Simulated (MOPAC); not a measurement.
# CI4 (tetraiodomethane) at MNDO

Aim: the adiabatic ionisation energy of CI4 (tetraiodomethane) at MNDO, from 2 runs. 

The results are computed with MOPAC 23.2.5.

4 further runs of the same task are left out: 4 set aside as unsound or not needed.

## (1) The system as given

CI4 has 5 atoms, charge 0, and is taken as a singlet. As SMILES, `IC(I)(I)I`. All atoms were displaced at random from a relaxed shape. The run starts from this shape.

Bond lengths: I1–C2 2.160 Å, C2–I3 2.156 Å, C2–I4 2.174 Å, C2–I5 2.184 Å. Angles: I1–C2–I3 110.0°, I1–C2–I4 108.9°, I1–C2–I5 110.0°, I3–C2–I4 109.6°, I3–C2–I5 109.6°, I4–C2–I5 108.7°.

## (2) A geometry optimisation at MNDO

input.mop reads:

```
MNDO CYCLES=300 BONDS GNORM=0.01 MULLIK DISP AUX(PRECISION=6) T=10M THREADS=1
MNDO optimise

I     -1.020363 1    -0.068840 1     1.915517 1
C      0.004415 1    -0.009902 1     0.015484 1
I      1.677647 1    -1.369618 1     0.035944 1
I     -1.385801 1    -0.588599 1    -1.552951 1
I      0.713173 1     2.015707 1    -0.390461 1
```

Run with:

```sh
$ mopac input.mop
```

input.out:

```text
MOPAC v23.2.5
MNDO CALCULATION RESULTS
[...]
 *  GNORM      - EXIT WHEN GRADIENT NORM DROPS BELOW 0.010
[...]
           Empirical Formula: C I4  =     5 atoms
      MOLECULAR POINT GROUP   :   C1
[...]
 CYCLE:     1 TIME:   0.004 TIME LEFT: 10.00M  GRAD.:   158.528 HEAT:  76.64655
[...]
 CYCLE:    30 TIME:   0.004 TIME LEFT: 10.00M  GRAD.:     0.018 HEAT:  46.81565
[...]
     SCF FIELD WAS ACHIEVED
[...]
                              SUM =         46.81565 KCAL/MOL = FINAL HEAT OF FORMATION
          TOTAL ENERGY            =      -1492.70078 EV
          ELECTRONIC ENERGY       =      -3460.74130 EV
          CORE-CORE REPULSION     =       1968.04052 EV
          COSMO AREA              =        169.89 SQUARE ANGSTROMS
          COSMO VOLUME            =        182.64 CUBIC ANGSTROMS
          GRADIENT NORM           =          0.01758          =       0.00786 PER ATOM
          IONIZATION POTENTIAL    =         11.070165 EV
          HOMO LUMO ENERGIES (EV) =        -11.070 -1.233
          NO. OF FILLED LEVELS    =         16
          MOLECULAR WEIGHT        =        519.6290         POINT GROUP:  Td
[...]
                             CARTESIAN COORDINATES
   1    I       -0.937570015    -0.054576845     1.773223644
   2    C       -0.003303785    -0.003286937     0.002943394
   3    I        1.549973542    -1.266568659     0.031537592
   4    I       -1.279046735    -0.546942696    -1.441380198
   5    I        0.653673860     1.854703103    -0.351473972
           Empirical Formula: C I4  =     5 atoms
      MOLECULAR POINT GROUP   :   Td
[...]
              NET ATOMIC CHARGES AND DIPOLE CONTRIBUTIONS
  ATOM NO.   TYPE          CHARGE      No. of ELECS.   s-Pop       p-Pop
    1          I           0.196995        6.8030     1.96483     4.83818
    2          C          -0.787995        4.7880     1.30050     3.48750
    3          I           0.196992        6.8030     1.96483     4.83818
    4          I           0.197010        6.8030     1.96482     4.83817
    5          I           0.196998        6.8030     1.96483     4.83818
 DIPOLE           X         Y         Z       TOTAL
 POINT-CHG.     0.000    -0.000     0.000     0.000
 HYBRID        -0.000     0.000     0.000     0.000
 SUM            0.000     0.000     0.000     0.000
[...]
 * JOB ENDED NORMALLY *
[...]
```

Wall time 0.06 s (1 thread of Intel Xeon 6975P-C (Granite Rapids), shared host).

The path in brief:

```csv
step,energy from the first frame kept (eV),largest force (eV/Å)
0,0.0000,3.5930
2,-1.1597,1.9723
4,-1.2027,1.3229
6,-1.2867,0.2793
8,-1.2903,0.0965
10,-1.2929,0.0550
12,-1.2933,0.0588
14,-1.2936,0.0146
16,-1.2936,0.0086
18,-1.2936,0.0009
20,-1.2936,0.0006
22,-1.2936,0.0004
24,-1.2936,0.0004
26,-1.2936,0.0005
28,-1.2936,0.0004
29,-1.2936,0.0004
```

After the run. Bond lengths: I1–C2 2.002 Å, C2–I3 2.002 Å, C2–I4 2.002 Å, C2–I5 2.002 Å. Angles: I1–C2–I3 109.5°, I1–C2–I4 109.5°, I1–C2–I5 109.5°, I3–C2–I4 109.5°, I3–C2–I5 109.5°, I4–C2–I5 109.5°.

## (3) The doublet cation: a structure relaxation at MNDO

run.mop reads:

```
GNORM=0.05 CYCLES=300 DISP CHARGE=1 MNDO AUX(PRECISION=6) THREADS=1


I     -0.937570 1    -0.054577 1     1.773224 1
C     -0.003304 1    -0.003287 1     0.002943 1
I      1.549974 1    -1.266569 1     0.031538 1
I     -1.279047 1    -0.546943 1    -1.441380 1
I      0.653674 1     1.854703 1    -0.351474 1
```

Run with:

```sh
$ mopac run.mop
```

run.out:

```text
MOPAC v23.2.5
MNDO CALCULATION RESULTS
[...]
 *  GNORM      - EXIT WHEN GRADIENT NORM DROPS BELOW 0.050
[...]
           Empirical Formula: C I4  =     5 atoms
      MOLECULAR POINT GROUP   :   Td
[...]
 CYCLE:     1 TIME:   0.004 TIME LEFT:  2.00D  GRAD.:    27.458 HEAT:  291.2137
[...]
 CYCLE:    28 TIME:   0.000 TIME LEFT:  2.00D  GRAD.:     0.033 HEAT:  281.6453
[...]
     SCF FIELD WAS ACHIEVED
[...]
                              SUM =        281.64532 KCAL/MOL = FINAL HEAT OF FORMATION
          TOTAL ENERGY            =      -1482.51760 EV
          ELECTRONIC ENERGY       =      -3457.79116 EV
          CORE-CORE REPULSION     =       1975.27356 EV
          COSMO AREA              =        168.42 SQUARE ANGSTROMS
          COSMO VOLUME            =        180.78 CUBIC ANGSTROMS
          GRADIENT NORM           =          0.03278          =       0.01466 PER ATOM
          IONIZATION POTENTIAL    =         15.725941 EV
          ALPHA SOMO LUMO (EV)    =        -15.727 -7.648
          BETA  SOMO LUMO (EV)    =        -15.726 -9.046
          NO. OF ALPHA ELECTRONS  =         16
          NO. OF BETA  ELECTRONS  =         15
          MOLECULAR WEIGHT        =        519.6290         POINT GROUP:  C2v
[...]
                             CARTESIAN COORDINATES
   1    I       -0.679057890    -0.268831574     1.763608679
   2    C       -0.049967870     0.097987811    -0.136108895
   3    I        1.379561216    -1.267837521     0.343328435
   4    I       -1.310605396    -0.453506000    -1.576074002
   5    I        0.611489016     1.945632319    -0.476176372
           Empirical Formula: C I4  =     5 atoms
      MOLECULAR POINT GROUP   :   C2v
[...]
              NET ATOMIC CHARGES AND DIPOLE CONTRIBUTIONS
  ATOM NO.   TYPE          CHARGE      No. of ELECS.   s-Pop       p-Pop
    1          I           0.506882        6.4931     1.97553     4.51759
    2          C          -0.708492        4.7085     1.33173     3.37676
    3          I           0.506849        6.4932     1.97552     4.51763
    4          I           0.347372        6.6526     1.97584     4.67679
    5          I           0.347389        6.6526     1.97584     4.67677
 DIPOLE           X         Y         Z       TOTAL
 POINT-CHG.     0.713    -1.543     2.120     2.717
 HYBRID         0.055    -0.118     0.163     0.208
 SUM            0.768    -1.662     2.282     2.925
[...]
                    (S**2)  =    0.791323
[...]
 * JOB ENDED NORMALLY *
[...]
```

Wall time 0.08 s (1 thread of Intel Xeon 6975P-C (Granite Rapids), shared host).

The path in brief:

| step | energy from the first frame kept (eV) | largest force (eV/Å) |
| --- | --- | --- |
| 0 | 0.0000 | 0.9711 |
| 2 | -0.0331 | 0.7643 |
| 4 | -0.0589 | 0.4214 |
| 6 | -0.0910 | 0.2491 |
| 8 | -0.1345 | 0.4669 |
| 10 | -0.1655 | 0.5047 |
| 12 | -0.2893 | 2.0094 |
| 14 | -0.3898 | 0.5722 |
| 16 | -0.4045 | 0.5636 |
| 18 | -0.4107 | 0.3890 |
| 20 | -0.4146 | 0.0304 |
| 22 | -0.4149 | 0.0092 |
| 24 | -0.4149 | 0.0069 |
| 26 | -0.4149 | 0.0012 |
| 27 | -0.4149 | 0.0010 |

After the run. Bond lengths: I1–C2 2.035 Å, I1–I3 2.693 Å, C2–I3 2.034 Å, C2–I4 1.992 Å, C2–I5 1.992 Å. Angles: I1–C2–I3 82.9°, I1–C2–I4 115.4°, I1–C2–I5 115.4°, I3–C2–I4 115.4°, I3–C2–I5 115.4°, I4–C2–I5 110.1°, C2–I1–I3 48.6°, I1–I3–C2 48.6°.

## (4) Outcome

Level: MNDO.

| quantity | value |
| --- | --- |
| run 1, MNDO: total energy at the end | -54.85574 Eh |
| run 1, MNDO: dipole moment | 0.00 D |
| run 1, MNDO: HOMO energy | -11.07 eV |
| run 1, MNDO: LUMO energy | -1.23 eV |
| run 1, MNDO: HOMO–LUMO gap | 9.84 eV |
| run 1, MNDO: heat of formation | 46.8 kcal/mol |
| doublet cation: total energy at the end | -54.48152 Eh |
| doublet cation: HOMO energy (over α and β) | -15.73 eV |
| doublet cation: LUMO energy (over α and β) | -9.05 eV |
| doublet cation: heat of formation | 281.6 kcal/mol |
| doublet cation: ⟨S²⟩ | 0.791 |
| adiabatic ionisation energy (to the doublet cation, no zero-point term) | 10.183 eV |

**Reading.** The adiabatic ionisation energy (to the doublet cation, no zero-point term) is 10.18 eV (235 kcal/mol). The optimisation (run 1, MNDO) took 29 steps and changed the energy by -1.294 eV. The optimisation (doublet cation) took 27 steps and changed the energy by -0.415 eV.
